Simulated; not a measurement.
# Ga2B: a trial structure relaxed, part 3 of 3

Where does Ga2B go from the start given, YCd2 type (P-3m1, No. 164)?

DFT PBE, scalar-relativistic, plane waves, PAW. The steps go on from the part before.

### Step 6. Changing settings: ecutwfc 25.7 Ry

input.yaml

```yaml
crystal:
  lattice:
    - [3.4305195959, 0.0, 0.0]
    - [-1.715259798, 2.9709171182, 0.0]
    - [0.0, 0.0, 4.3029752702]
  atoms:
    - { symbol: Ga, position: [0.3333333333, 0.6666666667, 0.2424371843] }
    - { symbol: Ga, position: [0.6666666667, 0.3333333333, 0.7575628157] }
    - { symbol: B, position: [0.0, 0.0, 0.0] }
basis:
  ecutwfc: "25.7 Ry"
kpoints:
  mp_grid: { grid: [18, 18, 12] }
hamiltonian:
  xc: pbe
scf:
  occupations: { method: gaussian, width: 0.1 }
output:
  forces: true
  eigenvalues: true
  stress: true
relax:
  adjacent_minimum: "off"
  f_tol: 0.01
  max_steps: 80
  cell: { stress_tol: 0.05 }
```

Command:

```bash
dft run input.yaml --threads 1 --pin off --max-ram 2560MiB --backend cpu --events-out ev --progress --plain --runs-dir out
```

Log, cut to the lines that bear on the results:

```text
Warning: basis.ecutwfc = 349.6663132609458 eV is below the records' recommended 420 eV, and the density's cutoff is lower with it unless basis.ecutrho_ratio is high enough to keep the records' density cutoff: compare with a run at a higher cutoff
Warning: RAYON_NUM_THREADS=1 ignored (pool sized by the plan → 1); use --threads N
[...]
Pseudopotentials: kind: paw
Pseudopotential: Ga, paw, valence charge 13, recommended cutoff 420 eV (normal), Ga.paw
Pseudopotential: B, paw, valence charge 3, recommended cutoff 420 eV (normal), B.paw
Functional definition: PBE
[...]
  F+E_penalty+E_count = -7720.57008435 eV   max|allowed force component| = 9.779e-4 eV/Å   (the final SCF, on the basis selected at the relaxed cell)
  cell:  # Å, volume = 43.8046 Å³
    - [3.42425449511681, 2.881478124391655e-11, 7.50974222169587e-20]
    - [-1.7121272475833593, 2.965491381779807, 7.29313558752989e-31]
    - [9.419632846335459e-20, 5.438427559710703e-20, 4.31377282226365]
  atoms:
    - { symbol: Ga, position: [0.33333333333333337, 0.6666666666666667, 0.24356871910170938] }
    - { symbol: Ga, position: [0.6666666666666667, 0.33333333333333337, 0.7564312808982907] }
    - { symbol: B, position: [9.86533027907491e-35, -5.649775398758625e-35, -9.238742303056296e-20] }
```

Run time: 56 s. Hardware: 1 thread of Arm Neoverse V1, shared host; peak memory 0.49 GiB.

```csv
run,ending,energy change,pressure (GPa),gap (eV),force (eV/Å),cycles,time
step 5,converged,0,0.0,0.00,0.00,-,53 s
variant,converged,+7.9 meV/atom,0.0,0.00,0.00,-,56 s
```

Changing the cutoff moves the energy by +7.9 meV/atom. The lower cutoff gives the higher energy: the smaller basis describes the state less well. The log warns that the cutoff is under what these potentials recommend, so the shift is basis error. The variant is not converged in its settings.

### Step 7. Results

The summary covers parts 1 to 3. Changes of volume or cell count from the first structure of part 1.

Formation energies count from the elements, computed with the same settings in runs not shown here.

| quantity | value |
| --- | --- |
| cell | a = 3.423 Å, b = 3.423 Å, c = 4.315 Å, α = 90.00°, β = 90.00°, γ = 120.00° |
| space group | P-3m1 (No. 164) |
| volume | 14.60 Å³/atom |
| gap on the mesh | none (metal) |
| formation energy from the elements | +0.454 eV/atom |

The space group stayed P-3m1, and from the first guess the volume went from 13.48 to 14.60 Å³/atom. The formation energy of +0.45 eV/atom is positive, so the elements lie lower than this structure; another structure of the compound can lie lower.
